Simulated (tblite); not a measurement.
**In2N2H8 ((H2In-mu-NH2)2) at GFN2-xTB**

Aim: the electronic atomisation energy of In2N2H8 ((H2In-mu-NH2)2) at GFN2-xTB, from 4 runs. 

Program for the calculation: tblite 0.8.0.

12 further runs of the same task are left out: 12 set aside as unsound or not needed.

**1. The molecule**

The species is In2N2H8 (12 atoms), meant as a singlet with charge 0. The shape was relaxed beforehand at GFN2-xTB.

Bond lengths: In1–N4 2.223 Å, N4–In5 2.223 Å, In1–N8 2.223 Å, In5–N8 2.223 Å, In1–H2 1.685 Å, In1–H3 1.685 Å, In5–H6 1.685 Å, In5–H7 1.685 Å, N4–H9 1.020 Å, N4–H10 1.020 Å, N8–H11 1.020 Å, N8–H12 1.020 Å. Some angles: In1–N4–In5 94.8°, N4–In1–N8 85.2°, N4–In5–N8 85.2°, In1–N8–In5 94.8°, In1–N4–H9 114.1°, In1–N4–H10 114.0°, In5–N4–H9 114.2°, In5–N4–H10 113.9°, H2–In1–N4 108.9°, H2–In1–N8 108.8°.

**2. Vibrational wavenumbers at GFN2-xTB**

Input file geom.xyz:

```xyz
12

In    -1.538914    -0.141475    -0.537708
H     -2.279111     1.286788    -1.039663
H     -2.190572    -1.695435    -0.522653
N     -0.508941     0.224441     1.397653
In     1.538742     0.146492     0.536808
H      2.285435    -1.277249     1.041815
H      2.183445     1.703145     0.517519
N      0.509290    -0.228304    -1.396945
H     -0.745226     1.115241     1.834064
H     -0.687884    -0.489242     2.103742
H      0.691123     0.479083    -2.108580
H      0.742613    -1.123474    -1.826063
```

Input file calc.py:

```python
"""GFN2-xTB harmonic vibrations"""
import json
import numpy as np
from tblite.interface import Calculator
from tblite.interface import symbols_to_numbers
from ase.data import atomic_masses

symbols = list(map(str, np.loadtxt("geom.xyz", skiprows=2, usecols=0, dtype=str, ndmin=1)))
numbers = np.array(symbols_to_numbers(symbols))
positions = np.loadtxt("geom.xyz", skiprows=2, usecols=(1, 2, 3), ndmin=2) / 0.5291772

xtb = Calculator("GFN2-xTB", numbers, positions, charge=0, uhf=0)
xtb.set("verbosity", 0)
xtb.set("accuracy", 0.01)
result = xtb.singlepoint()
h = 0.005  # bohr
n = positions.size
H, D = np.zeros((n, n)), np.zeros((n, 3))
for a in range(n):
    g, d = [], []
    for sign in (1, -1):
        x = positions.ravel().copy()
        x[a] += sign * h
        xtb.update(x.reshape(-1, 3))
        y = xtb.singlepoint()
        g.append(y.get('gradient').ravel())
        d.append(y.get('dipole'))
    H[a], D[a] = (g[0] - g[1]) / (2 * h), (d[0] - d[1]) / (2 * h)
mass = np.repeat(atomic_masses[numbers], 3)
H = (H + H.T) / 2 / np.sqrt(np.outer(mass, mass))
# project out translations and rotations
com = positions - atomic_masses[numbers] @ positions / atomic_masses[numbers].sum()
T = [np.tile(v, len(numbers)) for v in np.eye(3)] + [np.cross(com, v).ravel() for v in np.eye(3)]
U, sv, _ = np.linalg.svd((np.array(T) * np.sqrt(mass)).T)
Q = U[:, (sv > 1e-3 * sv.max()).sum():]
w, V = np.linalg.eigh(Q.T @ H @ Q)
freq = np.sign(w) * np.sqrt(np.abs(w)) * 5140.487
inten = (((Q @ V).T / np.sqrt(mass)) @ D) ** 2
inten = inten.sum(axis=1) * 974.88
print(f"E = {result.get('energy'):.8f} Eh, max gradient {np.abs(result.get('gradient')).max():.2e} Eh/bohr")
print("mode   frequency/cm^-1   IR/(km/mol)")
for i, (v, s) in enumerate(zip(freq, inten), 1):
    print(f"{i:4d} {v:14.2f} {s:14.3f}")
zpe = freq[freq > 0].sum() / 2 / 219474.63
print(f"imaginary modes: {(freq < -10).sum()}, zero-point energy {zpe:.6f} Eh = {zpe * 2625.4996:.4f} kJ/mol")
out = {k: np.asarray(result.get(k)).tolist() for k in ("energy", "gradient", "charges", "dipole", "orbital-energies", "orbital-occupations")}
out.update(symbols=symbols, positions=(positions * 0.529177210903).tolist(), frequencies=freq.tolist(), intensities=inten.tolist(), zpe=zpe)
json.dump(out, open("results.json", "w"))
```

On the command line:

```console
$ python calc.py
```

Standard output:

```text
E = -12.32317163 Eh, max gradient 2.92e-05 Eh/bohr
mode   frequency/cm^-1   IR/(km/mol)
   1          40.82          6.588
   2         108.57          0.000
   3         237.39          0.000
   4         248.91          0.000
   5         261.36          0.353
   6         311.35          1.314
   7         312.80          2.981
   8         313.65        150.847
   9         344.19          7.810
  10         374.32          0.001
  11         424.89          0.001
  12         461.67          0.000
  13         507.16        292.780
  14         527.64        560.474
  15         536.44        377.597
  16         563.87          0.008
  17         658.44          0.004
  18         677.92          0.007
  19         736.97          0.000
  20         761.64        539.955
  21        1471.31          0.008
  22        1472.51         82.567
  23        1600.85          0.188
  24        1611.75        315.176
  25        1675.48          0.238
  26        1694.75       1497.996
  27        3301.27          0.011
  28        3304.67          3.333
  29        3307.46          0.030
  30        3314.75         18.910
imaginary modes: 0, zero-point energy 0.070999 Eh = 186.4069 kJ/mol
```

Run time: 1.5 s. Hardware: 1 thread of Intel Xeon at 2.50GHz (Skylake/Cascade Lake), shared host.

**3. The H atom: a single-point energy at GFN2-xTB**

Input file geom.xyz:

```xyz
1
start geometry
H      0.000000     0.000000     0.000000
```

Input file xtb_job.py:

```python
# GFN2-xTB single point
import json
import numpy as np
from tblite.interface import Calculator
from tblite.interface import symbols_to_numbers

symbols = list(map(str, np.loadtxt("geom.xyz", skiprows=2, usecols=0, dtype=str, ndmin=1)))
numbers = np.array(symbols_to_numbers(symbols))
positions = np.loadtxt("geom.xyz", skiprows=2, usecols=(1, 2, 3), ndmin=2) / 0.5291772

tb = Calculator("GFN2-xTB", numbers, positions, charge=0, uhf=1)
tb.set("verbosity", 0)
tb.set("accuracy", 0.1)
tb.add("spin-polarization", 1.0)
sp = tb.singlepoint()

print(f"Total energy: {sp.get('energy'):.8f} Eh")
eps = np.atleast_2d(sp.get("orbital-energies")) * 27.211386
occ = np.atleast_2d(sp.get("orbital-occupations"))
filled = occ.sum(axis=0) if eps.shape[0] == 1 else occ[0]
homo = np.nonzero(filled > 0.5)[0].max()
print("  MO   occupation   energy/eV")
for i in range(max(0, homo - 4), min(eps.shape[1], homo + 5)):
    print(f"{i + 1:4d} {filled[i]:10.4f} {eps[0, i]:12.4f}")
mu = sp.get("dipole") * 2.541746
print(f"dipole: {np.linalg.norm(mu):.4f} D, components " + " ".join(f"{c:.4f}" for c in mu))
q = sp.get("charges")
print("Charges:", " ".join(f"{s}{i + 1}={c:+.4f}" for i, (s, c) in enumerate(zip(symbols, q))))
out = {k: np.asarray(sp.get(k)).tolist() for k in ("energy", "gradient", "charges", "dipole", "orbital-energies", "orbital-occupations")}
out.update(symbols=symbols, positions=(positions * 0.529177210903).tolist())
json.dump(out, open("results.json", "w"))
```

Run the same way, it converges to -0.42930 Eh (log not shown).

**4. The In atom: a single-point energy at GFN2-xTB**

Input file job.py:

```python
import json
import numpy as np
from ase import Atom, Atoms
from tblite.ase import TBLite
from ase.units import Hartree
from ase.units import Debye

atoms = Atoms([
    Atom("In", (0.000000, 0.000000, 0.000000)),
])
start = atoms.get_positions()

atoms.calc = TBLite(
    method="GFN2-xTB",
    charge=0,
    multiplicity=2,
    accuracy=0.1,
    spin_polarization=1.0,
    verbosity=0,
)
print(f"Potential energy: {atoms.get_potential_energy() / Hartree:.6f} Eh")
print(f"Dipole: {np.linalg.norm(atoms.get_dipole_moment()) / Debye:.4f} D")
print("Charges:", np.round(atoms.get_charges(), 4))
json.dump(dict(energy=atoms.get_potential_energy(), forces=atoms.get_forces().tolist(), dipole=atoms.get_dipole_moment().tolist(), charges=atoms.get_charges().tolist(),
               symbols=atoms.get_chemical_symbols(), start=start.tolist(), final=atoms.positions.tolist()), open("results.json", "w"))
```

Run the same way, it converges to -1.13173 Eh (log not shown).

**5. The N atom: a single-point energy at GFN2-xTB**

Input file script.py:

```python
import json
import numpy as np
from tblite.interface import Calculator

symbols = ["N"]
numbers = np.array([7])
positions = np.array([
    [0.000000, 0.000000, 0.000000],
]) / 0.529177210903  # angstrom to bohr

tb = Calculator("GFN2-xTB", numbers, positions, charge=0, uhf=3)
tb.set("verbosity", 0)
tb.set("accuracy", 0.1)
tb.add("spin-polarization", 1.0)
res = tb.singlepoint()

print(f"E(total): {res.get('energy') * 627.5095:.8f} kcal/mol")
eps = np.atleast_2d(res.get("orbital-energies")) * 27.211386
occ = np.atleast_2d(res.get("orbital-occupations"))
filled = occ.sum(axis=0) if eps.shape[0] == 1 else occ[0]
homo = np.nonzero(filled > 0.5)[0].max()
print(f"HOMO {eps[0, homo]:.4f} eV")
if homo + 1 < eps.shape[1]:
    print(f"LUMO {eps[0, homo + 1]:.4f} eV, gap {eps[0, homo + 1] - eps[0, homo]:.4f} eV")
mu = res.get("dipole") * 2.541746
print(f"|mu|: {np.linalg.norm(mu):.4f} D, components " + " ".join(f"{c:.4f}" for c in mu))
q = res.get("charges")
print("Charges:", " ".join(f"{s}{i + 1}={c:+.4f}" for i, (s, c) in enumerate(zip(symbols, q))))
out = {k: np.asarray(res.get(k)).tolist() for k in ("energy", "gradient", "charges", "dipole", "orbital-energies", "orbital-occupations")}
out.update(symbols=symbols, positions=(positions * 0.529177210903).tolist())
json.dump(out, open("results.json", "w"))
```

Run the same way, it converges to -2.72035 Eh (log not shown).

**6. Outcome**

At GFN2-xTB:

| quantity | value |
| --- | --- |
| molecule: total energy | -12.32317 Eh |
| molecule: dipole moment | 0.01 D |
| molecule: HOMO energy | -11.23 eV |
| molecule: LUMO energy | -5.71 eV |
| molecule: HOMO–LUMO gap | 5.52 eV |
| molecule: largest force on an atom | 0.002 eV/Å |
| molecule: lowest harmonic wavenumber | 41 cm⁻¹ |
| molecule: highest harmonic wavenumber | 3315 cm⁻¹ |
| molecule: zero-point energy | 186.4 kJ/mol |
| H atom: total energy | -0.42930 Eh |
| H atom: dipole moment | 0.00 D |
| H atom: HOMO energy (as the program lists it) | -12.66 eV |
| H atom: largest force on an atom | 0.000 eV/Å |
| In atom: total energy | -1.13173 Eh |
| In atom: dipole moment | 0.00 D |
| In atom: largest force on an atom | 0.000 eV/Å |
| N atom: total energy | -2.72035 Eh |
| N atom: dipole moment | 0.00 D |
| N atom: HOMO energy (as the program lists it) | -14.75 eV |
| N atom: largest force on an atom | 0.000 eV/Å |
| electronic atomisation energy | 32.236 eV |

What this shows: Taking the molecule apart into free atoms costs 32.24 eV (3110 kJ/mol), before zero-point energy and without spin-orbit coupling. Tight-binding and semi-empirical models aren't fitted to free atoms, so this value can be far from the true one. All 30 modes (molecule) are real, so the shape is a minimum at this level. Mulliken charges (molecule) run from -0.37 on N4 to +0.17 on H10.
